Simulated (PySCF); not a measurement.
# C5H7FO2: a tour of settings

Which settings matter for C5H7FO2 (`C/C=C(/OC)C(=O)F`)?

Computed with PySCF 2.14.0, with density-fitted response routines of our own, on a single molecule, in the gas phase or a continuum. Atoms are numbered from 0 throughout.

### 1 The starting structure

15 atoms, charge 0, multiplicity 1; geometry from: GFN2-xTB.

Bonds of the start (Å): C0–C1 1.49, C1–C2 1.35, C2–O3 1.36, O3–C4 1.41, C2–C5 1.47, C5–O6 1.19, C5–F7 1.36, C0–H8 1.09, C0–H9 1.09, C0–H10 1.09, C1–H11 1.08, C4–H12 1.09, C4–H13 1.09, C4–H14 1.09.

### 2 Spin-spin couplings: PBE0/def2-SVPD

Job settings and geometry (Å):

```
{"job": {"kind": "j", "xc": "PBE0", "basis": "def2-SVPD", "scf": {"level_shift": 0.2}}, "charge": 0, "multiplicity": 1}
C     -1.895458    -0.986420    -0.077212
C     -0.441638    -0.685176     0.019936
C      0.093089     0.547878    -0.052932
O      1.414812     0.866518     0.038556
C      2.339786    -0.172804     0.239081
C     -0.751114     1.732234    -0.252864
O     -1.930761     1.802536    -0.366847
F     -0.013596     2.871757    -0.306087
H     -2.441352    -0.513688     0.738488
H     -2.317325    -0.586099    -0.997688
H     -2.063337    -2.058717    -0.041506
H      0.213681    -1.531320     0.163358
H      3.313628     0.310091     0.290465
H      2.329144    -0.884386    -0.592951
H      2.146027    -0.704413     1.176291
```

Method: PBE0/def2-SVPD indirect spin-spin coupling, non-relativistic, gas phase.

Command:

```console
$ OMP_NUM_THREADS=1 python probes_run.py task.json out
```

One launch serves the whole session: the jobs run in the order shown.

Log:

```text
final grid: 127664 points
cycle   1  E = -444.0053290102  dE =  1.277e+00  |g| = 1.031e+00  |ddm| = 6.054e+00
cycle   2  E = -443.9086911837  dE =  9.664e-02  |g| = 1.351e+00  |ddm| = 3.192e+00
cycle   3  E = -444.2097012859  dE = -3.010e-01  |g| = 2.629e-01  |ddm| = 1.558e+00
cycle   4  E = -444.2222928274  dE = -1.259e-02  |g| = 7.226e-02  |ddm| = 4.191e-01
cycle   5  E = -444.2233651724  dE = -1.072e-03  |g| = 9.868e-03  |ddm| = 1.091e-01
cycle   6  E = -444.2233876716  dE = -2.250e-05  |g| = 6.831e-03  |ddm| = 3.322e-02
cycle   7  E = -444.2233961521  dE = -8.480e-06  |g| = 2.270e-03  |ddm| = 1.456e-02
cycle   8  E = -444.2233972089  dE = -1.057e-06  |g| = 4.763e-04  |ddm| = 5.749e-03
cycle   9  E = -444.2233972706  dE = -6.178e-08  |g| = 1.750e-04  |ddm| = 1.648e-03
cycle  10  E = -444.2233972802  dE = -9.568e-09  |g| = 5.156e-05  |ddm| = 4.790e-04
cycle  11  E = -444.2233972815  dE = -1.347e-09  |g| = 2.078e-05  |ddm| = 2.029e-04
cycle  12  E = -444.2233972818  dE = -2.246e-10  |g| = 9.734e-06  |ddm| = 8.340e-05
level shift removed, Fock matrix diagonalised once more
converged SCF energy = -444.2233972818

Indirect spin-spin couplings (Hz)
  i      j    bonds     total        FC       PSO       DSO        SD
  0 C    1 C    1     99.280   100.257    -1.191     0.214         -
  0 C    2 C    2     -1.778    -1.554    -0.238     0.014         -
  0 C    3 O    3      1.399     1.073     0.287     0.039         -
  0 C    4 C    4      0.798     0.826     0.020    -0.048         -
  0 C    5 C    3      2.653     2.673    -0.064     0.045         -
  0 C    6 O    4     -3.459    -3.432     0.002    -0.028         -
  0 C    7 F    4      0.513     0.402     0.363    -0.264     0.012
  0 C    8 H    1    161.777   160.158     0.867     0.753         -
  0 C    9 H    1    163.313   161.729     0.823     0.760         -
  0 C   10 H    1    160.019   158.322     1.026     0.671         -
  0 C   11 H    2     -2.855    -2.597    -0.012    -0.247         -
  0 C   12 H    5     -0.175    -0.086     0.203    -0.292         -
  0 C   13 H    5     -0.504    -0.454     0.062    -0.112         -
  0 C   14 H    5     -0.489    -0.440     0.060    -0.109         -
  1 C    2 C    1    198.000   205.438    -7.746     0.308         -
  1 C    3 O    2     -1.760    -4.124     2.350     0.014         -
  1 C    4 C    3      6.036     6.145    -0.134     0.025         -
  1 C    5 C    2      5.644     5.368     0.219     0.056         -
  1 C    6 O    3     -4.129    -4.207     0.074     0.004         -
  1 C    7 F    3     11.739     4.267     5.495    -0.338     2.315
  1 C    8 H    2    -18.530   -18.507     0.051    -0.074         -
  1 C    9 H    2    -17.515   -17.455     0.016    -0.077         -
  1 C   10 H    2     -9.619    -9.261    -0.236    -0.121         -
  1 C   11 H    1    199.546   198.473     0.058     1.016         -
  1 C   12 H    4      0.580     0.795     0.151    -0.366         -
  1 C   13 H    4      2.120     2.139    -0.220     0.201         -
  1 C   14 H    4      2.112     2.127    -0.222     0.207         -
  2 C    3 O    1     21.646    18.772     3.057    -0.183         -
  2 C    4 C    2     -4.029    -3.689    -0.319    -0.021         -
  2 C    5 C    1    199.606   201.469    -2.301     0.437         -
  2 C    6 O    2     -3.296    -3.587     0.277     0.014         -
  2 C    7 F    2    116.841   120.568    -3.975     0.125     0.123
  2 C    8 H    3     10.735    10.869    -0.194     0.060         -
  2 C    9 H    3     10.062    10.202    -0.226     0.087         -
  2 C   10 H    3     10.458    10.533     0.278    -0.353         -
  2 C   11 H    2     -9.992    -8.444    -1.422    -0.127         -
  2 C   12 H    3     13.381    13.631     0.278    -0.528         -
  2 C   13 H    3      0.463     0.620    -0.185     0.028         -
  2 C   14 H    3      0.600     0.752    -0.189     0.037         -
  3 O    4 C    1     20.390    20.979    -0.460    -0.128         -
  3 O    5 C    2    -25.729   -25.731     0.051    -0.049         -
  3 O    7 F    3     -7.773    -9.541     2.014    -0.150    -0.096
  3 O    8 H    4     -2.847    -2.991     0.012     0.132         -
  3 O    9 H    4     -2.408    -2.576     0.034     0.134         -
  3 O   11 H    3     -0.745    -1.005     0.250     0.010         -
  3 O   12 H    2    -12.600   -12.057    -0.573     0.030         -
  3 O   13 H    2     -1.381    -0.864    -0.617     0.100         -
  3 O   14 H    2     -1.343    -0.823    -0.620     0.100         -
  4 C    5 C    3      8.078     8.042     0.101    -0.064         -
  4 C    6 O    4     -0.469    -0.367    -0.151     0.049         -
  4 C    7 F    4     -1.205    -0.779    -0.235    -0.268     0.077
  4 C    8 H    5     -0.555    -0.489     0.142    -0.207         -
  4 C    9 H    5     -0.481    -0.412     0.148    -0.217         -
  4 C   11 H    4      0.593     0.489    -0.277     0.380         -
  4 C   12 H    1    186.701   185.783     0.158     0.760         -
  4 C   13 H    1    175.918   174.951     0.146     0.820         -
  4 C   14 H    1    175.583   174.616     0.146     0.822         -
  5 C    6 O    1     -8.251   -18.417    10.295    -0.128         -
  5 C    7 F    1   -522.362  -486.209   -37.789     1.201     0.436
  5 C    8 H    4     -3.218    -3.133    -0.252     0.168         -
  5 C    9 H    4     -2.910    -2.811    -0.299     0.200         -
  5 C   10 H    4     -0.851    -0.768     0.184    -0.267         -
  5 C   11 H    3     15.537    15.649     0.215    -0.326         -
  5 C   12 H    4     -0.539    -0.492     0.203    -0.250         -
  5 C   13 H    4     -0.321    -0.299     0.151    -0.174         -
  5 C   14 H    4     -0.339    -0.317     0.149    -0.171         -
  6 O    7 F    2    -13.534   -77.361    65.865     0.189    -2.228
  6 O    8 H    5     -3.087    -3.166     0.267    -0.188         -
  6 O    9 H    5     -3.033    -3.123     0.317    -0.227         -
  6 O   10 H    5     -2.340    -2.407    -0.077     0.144         -
  6 O   11 H    4      1.927     1.821    -0.114     0.219         -
  6 O   13 H    5      0.332     0.256    -0.072     0.148         -
  6 O   14 H    5      0.325     0.251    -0.073     0.147         -
  7 F    9 H    5      0.235     0.705     0.447    -0.894    -0.024
  7 F   10 H    5      0.229     0.505     0.951    -1.264     0.037
  7 F   11 H    4     14.785    14.405     1.856    -1.447    -0.029
  7 F   12 H    5     -0.538    -0.116     0.100    -0.552     0.029
  7 F   13 H    5      0.171     0.629     0.564    -0.963    -0.059
  7 F   14 H    5      0.201     0.658     0.568    -0.965    -0.060
  8 H    9 H    2    -20.964   -20.656     1.703    -2.010         -
  8 H   10 H    2    -13.853   -13.358     2.070    -2.564         -
  8 H   11 H    3      4.665     5.262     1.355    -1.952         -
  8 H   12 H    6     -0.316    -0.032     0.770    -1.054         -
  8 H   13 H    6      0.500     0.734     0.648    -0.883         -
  8 H   14 H    6      1.102     1.200     0.228    -0.326         -
  9 H   10 H    2    -13.428   -12.926     2.062    -2.563         -
  9 H   11 H    3      5.234     5.882     1.445    -2.094         -
  9 H   12 H    6     -0.280     0.011     0.784    -1.075         -
  9 H   13 H    6      1.024     1.144     0.285    -0.405         -
  9 H   14 H    6      0.349     0.590     0.658    -0.899         -
 10 H   11 H    3      7.845     7.697    -0.137     0.285         -
 11 H   12 H    5     -0.424    -0.095     0.862    -1.191         -
 11 H   13 H    5     -0.357    -0.954    -1.585     2.182         -
 11 H   14 H    5     -0.353    -0.954    -1.591     2.192         -
 12 H   13 H    2    -13.590   -12.984     1.895    -2.501         -
 12 H   14 H    2    -13.589   -12.981     1.893    -2.501         -
 13 H   14 H    2    -10.259    -9.736     1.811    -2.334         -
```

Run time: 85 s. Hardware: 1 thread of Arm Neoverse N1, shared host; peak memory 0.95 GiB.

The basis is not made for couplings: without tight functions at the nuclei these values are rough.

Beyond four bonds or across contacts, the largest of 1 Hz or more: O6–H8 -3.1 Hz, O6–H9 -3.0 Hz, O6–H10 -2.3 Hz, H8–H14 1.1 Hz.

A choice of the couplings up to four bonds, sorted by the number of bonds, with means over like pairs; isotopes 13C, 19F, 1H, 17O:

```
   pair  bonds  J (Hz)  Fermi contact (Hz)  dihedral (°)
  C5–F7      1  -522.4              -486.2             –
  C2–C5      1   199.6               201.5             –
 C1–H11      1   199.5               198.5             –
  C1–C2      1   198.0               205.4             –
 C4–H12      1   179.4               178.5             –
  C0–H8      1   161.7               160.1             –
  C0–C1      1    99.3               100.3             –
  C2–O3      1    21.6                18.8             –
  O3–C4      1    20.4                21.0             –
  C2–F7      2   116.8               120.6             –
  O3–C5      2   -25.7               -25.7             –
  H8–H9      2   -16.1               -15.6             –
  C1–H8      2   -15.2               -15.1             –
  O6–F7      2   -13.5               -77.4             –
H12–H13      2   -12.5               -11.9             –
 C2–H11      2   -10.0                -8.4             –
  C1–C5      2     5.6                 5.4             –
 O3–H12      2    -5.1                -4.6             –
 C5–H11      3    15.5                15.6           180
  C1–F7      3    11.7                 4.3          -180
  C2–H8      3    10.4                10.5             –
  C4–C5      3     8.1                 8.0           180
  O3–F7      3    -7.8                -9.5             0
  C1–C4      3     6.0                 6.1             0
 H8–H11      3     5.9                 6.3             –
 C2–H12      3     4.8                 5.0             –
  C1–O6      3    -4.1                -4.2             0
 F7–H11      4    14.8                14.4             –
  C0–O6      4    -3.5                -3.4             –
  C5–H8      4    -2.3                -2.2             –
 O6–H11      4     1.9                 1.8             –
  O3–H8      4    -1.8                -1.9             –
 C1–H12      4     1.6                 1.7             –
  C4–F7      4    -1.2                -0.8             –
```

Means hide unlike values in this fixed geometry: C1–H8 from -18.5 to -9.6 Hz; O3–H12 from -12.6 to -1.3 Hz; C2–H12 from 0.5 to 13.4 Hz. They hold only if the pairs exchange fast.

The spin-dipole term was solved for some atoms only; pairs without it lack that part.

The response was solved for the nuclei of C, F, H alone, so couplings that need other nuclei can be missing.

Quadrupole couplings from the field gradients of the same density:

```
atom  isotope  eQq/h (MHz)     η
  O3      17O        -10.8  0.66
  O6      17O        8.899  0.27
```

### 3 Excited states and response: HF/def2-SVP

Same as in step 2 but for these lines:

```diff
@@ -1,2 +1,2 @@
-{"job": {"kind": "j", "xc": "PBE0", "basis": "def2-SVPD", "scf": {"level_shift": 0.2}}, "charge": 0, "multiplicity": 1}
+{"job": {"kind": "uv", "xc": "HF", "basis": "def2-SVP", "nstates": 12, "ntriplets": 2, "tda": false}, "charge": 0, "multiplicity": 1}
 C     -1.895458    -0.986420    -0.077212
```

Method: TDDFT HF/def2-SVP, vertical, gas phase, core orbitals frozen in the response.

Log:

```text
final grid: 127664 points
cycle   1  E = -441.9785983389  dE =  1.817e+00  |g| = 9.980e-01  |ddm| = 3.914e+00
cycle   2  E = -442.1199026608  dE = -1.413e-01  |g| = 6.875e-01  |ddm| = 1.293e+00
cycle   3  E = -442.2060727506  dE = -8.617e-02  |g| = 9.839e-02  |ddm| = 5.778e-01
cycle   4  E = -442.2090919935  dE = -3.019e-03  |g| = 4.061e-02  |ddm| = 1.424e-01
cycle   5  E = -442.2095553486  dE = -4.634e-04  |g| = 1.166e-02  |ddm| = 4.699e-02
cycle   6  E = -442.2096317771  dE = -7.643e-05  |g| = 5.660e-03  |ddm| = 2.062e-02
cycle   7  E = -442.2096548819  dE = -2.310e-05  |g| = 1.720e-03  |ddm| = 1.466e-02
cycle   8  E = -442.2096568918  dE = -2.010e-06  |g| = 6.286e-04  |ddm| = 4.226e-03
cycle   9  E = -442.2096571334  dE = -2.416e-07  |g| = 2.572e-04  |ddm| = 1.437e-03
cycle  10  E = -442.2096571671  dE = -3.376e-08  |g| = 6.886e-05  |ddm| = 5.502e-04
cycle  11  E = -442.2096571711  dE = -3.973e-09  |g| = 2.978e-05  |ddm| = 1.838e-04
cycle  12  E = -442.2096571717  dE = -5.743e-10  |g| = 8.676e-06  |ddm| = 7.815e-05
converged SCF energy = -442.2096571717

Static polarisability (au): isotropic 55.384, principal 37.478 58.916 69.757

Singlet excitations
state   eV       nm        f      main configurations
  1   6.1339    202.1   0.29068   H->L 0.94
  2   6.2411    198.7   0.00815   H-1->L 0.68
  3   8.7837    141.2   0.00182   H->L+1 0.56, H->L+3 0.20, H->L+2 0.08
  4   9.2927    133.4   0.00010   H-3->L 0.28, H-8->L 0.25, H-5->L 0.15
  5   9.6678    128.2   0.01316   H-5->L 0.36, H-3->L 0.22, H-6->L 0.18
  6   9.7535    127.1   0.28924   H-4->L 0.38, H-2->L 0.37
  7   9.7930    126.6   0.03407   H->L+1 0.28, H->L+3 0.17, H->L+7 0.16
  8  10.3843    119.4   0.03763   H->L+2 0.51, H->L+3 0.34
  9  10.4492    118.7   0.15097   H->L+4 0.66, H->L+9 0.09
 10  10.5161    117.9   0.00994   H-8->L 0.36, H-11->L 0.15, H-9->L 0.11
 11  10.9345    113.4   0.03072   H-2->L 0.50, H-4->L 0.36
 12  10.9881    112.8   0.01736   H->L+7 0.34, H->L+8 0.16, H->L+3 0.10

Triplet excitations (Tamm-Dancoff, eV): 2.9890 5.7471
```

Wall time 13 s (1 thread of Arm Neoverse N1, shared host); peak memory 0.75 GiB.

Frontier orbitals and where they lie:

```
orbital      eV                         atoms
 HOMO−3  -14.14    O3 38 %, C4 18 %, H12 11 %
 HOMO−2  -13.98     O3 31 %, C4 19 %, O6 14 %
 HOMO−1  -13.13       O6 50 %, F7 8 %, C5 8 %
   HOMO   -9.85     C1 36 %, C2 28 %, O3 19 %
   LUMO    2.34     C1 32 %, C5 26 %, C2 16 %
 LUMO+1    4.62  H11 24 %, H13 18 %, H14 18 %
 LUMO+2    5.33    H10 27 %, H8 14 %, C0 12 %
```

With each of the 12 states as a Gaussian band of 0.4 eV half-width at 1/e, the curve within the window shown has maxima at 202 nm (ε 12,000), 127 nm (ε 14,000) L/(mol cm). Beyond the last state computed it falls off for lack of states. The curve at chosen wavelengths:

```
 nm  ε (L/mol/cm)
110          1064
115          5327
119          9123
124         11572
128         13598
133          4544
137           734
142            97
146            46
151            10
156             1
160             0
165             0
169             1
174            26
178           158
183           912
188          3163
192          6223
197         10252
201         11976
206         11151
210          8736
215          5253
219          3031
224          1304
```

Further results of this job:

```
           property  computed
  dipole moment (D)      4.75
polarisability (Å³)      8.21
 HOMO–LUMO gap (eV)     12.19
      −ε(HOMO) (eV)      9.85
```

### 4 Nuclear shieldings: PW91/pcSseg-1

Same as in step 3 but for these lines:

```diff
@@ -1,2 +1,2 @@
-{"job": {"kind": "uv", "xc": "HF", "basis": "def2-SVP", "nstates": 12, "ntriplets": 2, "tda": false}, "charge": 0, "multiplicity": 1}
+{"job": {"kind": "nmr", "xc": "PW91", "basis": "pcSseg-1", "pop": true}, "charge": 0, "multiplicity": 1}
 C     -1.895458    -0.986420    -0.077212
```

Level: GIAO PW91/pcSseg-1 NMR shielding, non-relativistic, gas phase.

Log:

```text
coarse grid: 13032 points
cycle   1  E = -444.4872333125  dE =  1.140e+00  |g| = 1.129e+00  |ddm| = 3.551e+00
cycle   2  E = -443.2729481410  dE =  1.214e+00  |g| = 2.704e+00  |ddm| = 3.014e+00
cycle   3  E = -444.6531080744  dE = -1.380e+00  |g| = 5.942e-01  |ddm| = 2.404e+00
cycle   4  E = -444.7178784729  dE = -6.477e-02  |g| = 1.915e-01  |ddm| = 5.434e-01
cycle   5  E = -444.7225913571  dE = -4.713e-03  |g| = 8.315e-02  |ddm| = 1.697e-01
cycle   6  E = -444.7240692193  dE = -1.478e-03  |g| = 2.741e-02  |ddm| = 9.070e-02
cycle   7  E = -444.7242002761  dE = -1.311e-04  |g| = 1.601e-02  |ddm| = 3.451e-02
cycle   8  E = -444.7242561949  dE = -5.592e-05  |g| = 3.394e-03  |ddm| = 1.568e-02
cycle   9  E = -444.7242590994  dE = -2.904e-06  |g| = 5.826e-04  |ddm| = 3.676e-03
final grid: 127664 points
cycle  10  E = -444.8297762583  dE = -3.654e-05  |g| = 1.757e-02  |ddm| = 4.829e-02
cycle  11  E = -444.8294747946  dE =  3.015e-04  |g| = 4.240e-02  |ddm| = 4.000e-02
cycle  12  E = -444.8298221197  dE = -3.473e-04  |g| = 7.772e-03  |ddm| = 3.458e-02
cycle  13  E = -444.8298367088  dE = -1.459e-05  |g| = 1.261e-03  |ddm| = 6.829e-03
cycle  14  E = -444.8298369466  dE = -2.377e-07  |g| = 4.519e-04  |ddm| = 1.093e-03
cycle  15  E = -444.8298369927  dE = -4.617e-08  |g| = 1.676e-04  |ddm| = 5.127e-04
cycle  16  E = -444.8298369984  dE = -5.695e-09  |g| = 5.899e-05  |ddm| = 1.772e-04
cycle  17  E = -444.8298369991  dE = -6.474e-10  |g| = 1.383e-05  |ddm| = 5.095e-05
converged SCF energy = -444.8298369991

GIAO shielding tensors (ppm)
atom      isotropic    diamagn.    paramagn.     s11        s22        s33       span
  0 C      163.259     245.998     -82.738    148.438    167.661    173.679     25.241
  1 C       59.590     260.948    -201.358    -26.607     39.744    165.632    192.239
  2 C       31.388     257.986    -226.597    -58.116     61.024     91.258    149.374
  3 O      206.940     396.318    -189.378     89.074    243.283    288.462    199.388
  4 C      124.411     246.552    -122.142     93.528    107.197    172.506     78.978
  5 C       20.692     249.883    -229.191    -78.286     41.875     98.487    176.773
  6 O     -111.223     404.040    -515.263   -334.223   -240.247    240.800    575.022
  7 F      111.863     474.970    -363.106   -124.497    217.742    242.345    366.842
  8 H       29.245      29.502      -0.256     25.217     27.704     34.814      9.597
  9 H       29.057      29.684      -0.627     24.946     28.003     34.222      9.276
 10 H       29.744      28.394       1.351     25.389     28.542     35.303      9.914
 11 H       26.082      35.067      -8.985     23.110     24.247     30.889      7.779
 12 H       27.369      28.260      -0.891     23.284     26.029     32.795      9.511
 13 H       28.146      30.513      -2.367     25.298     25.485     33.654      8.356
 14 H       28.163      30.558      -2.394     25.329     25.515     33.647      8.318
```

It took 54 s on 1 thread of Arm Neoverse N1, shared host; peak memory 0.7 GiB.

The references, computed at this level on geometries of the same kind, shield at (ppm): 1H TMS 31.65, 13C TMS 181.5, 19F CFCl3 137.4, 17O H2O 336.1. Their shielding less the atom's gives the shift. The references are single molecules in the gas phase, so shifts against H2O, NH3, PH3, H3PO4 or CFCl3 are not on the usual liquid scales and can be off by tens of ppm. Atoms listed in one row are averaged.

```
        atoms                               environment  σ (ppm)  δ (ppm)
           C5               carbonyl carbon bonded to F     20.7    160.8
           C2              alkene carbon bearing oxygen     31.4    150.1
           C1                β carbon of a C=C–C=O unit     59.6    121.9
           C4                 methyl carbon bonded to O    124.4     57.1
           C0                     allylic methyl carbon    163.3     18.2
          H11  hydrogen on a β carbon of a C=C–C=O unit    26.08     5.57
H12, H13, H14   hydrogen on a methyl carbon bonded to O    27.89     3.76
  H8, H9, H10      hydrogen on an allylic methyl carbon    29.35     2.30
           O6                           carbonyl oxygen   -111.2    447.4
           O3                              ether oxygen    206.9    129.2
           F7                      fluorine bonded to C    111.9     25.6
```

The run also stored atomic charges by several schemes (e):

```
atoms  Mulliken    IAO  Hirshfeld  ESP fit
   C0     -0.12  -0.42      -0.10    -0.53
   C1     -0.23  -0.17      -0.04    -0.03
   C2      0.02   0.10       0.04    -0.03
   O3     -0.43  -0.29      -0.10    -0.22
   C4     -0.01  -0.22      -0.02    -0.09
   C5      0.54   0.55       0.20     0.70
   O6     -0.32  -0.37      -0.20    -0.45
   F7     -0.23  -0.25      -0.09    -0.25
```

Mayer bond orders: C0–C1 1.10, C1–C2 1.68, C2–O3 1.06, O3–C4 0.94, C2–C5 1.03, C5–O6 2.04, C5–F7 1.02.

(Part 1 of 2 ends here.)
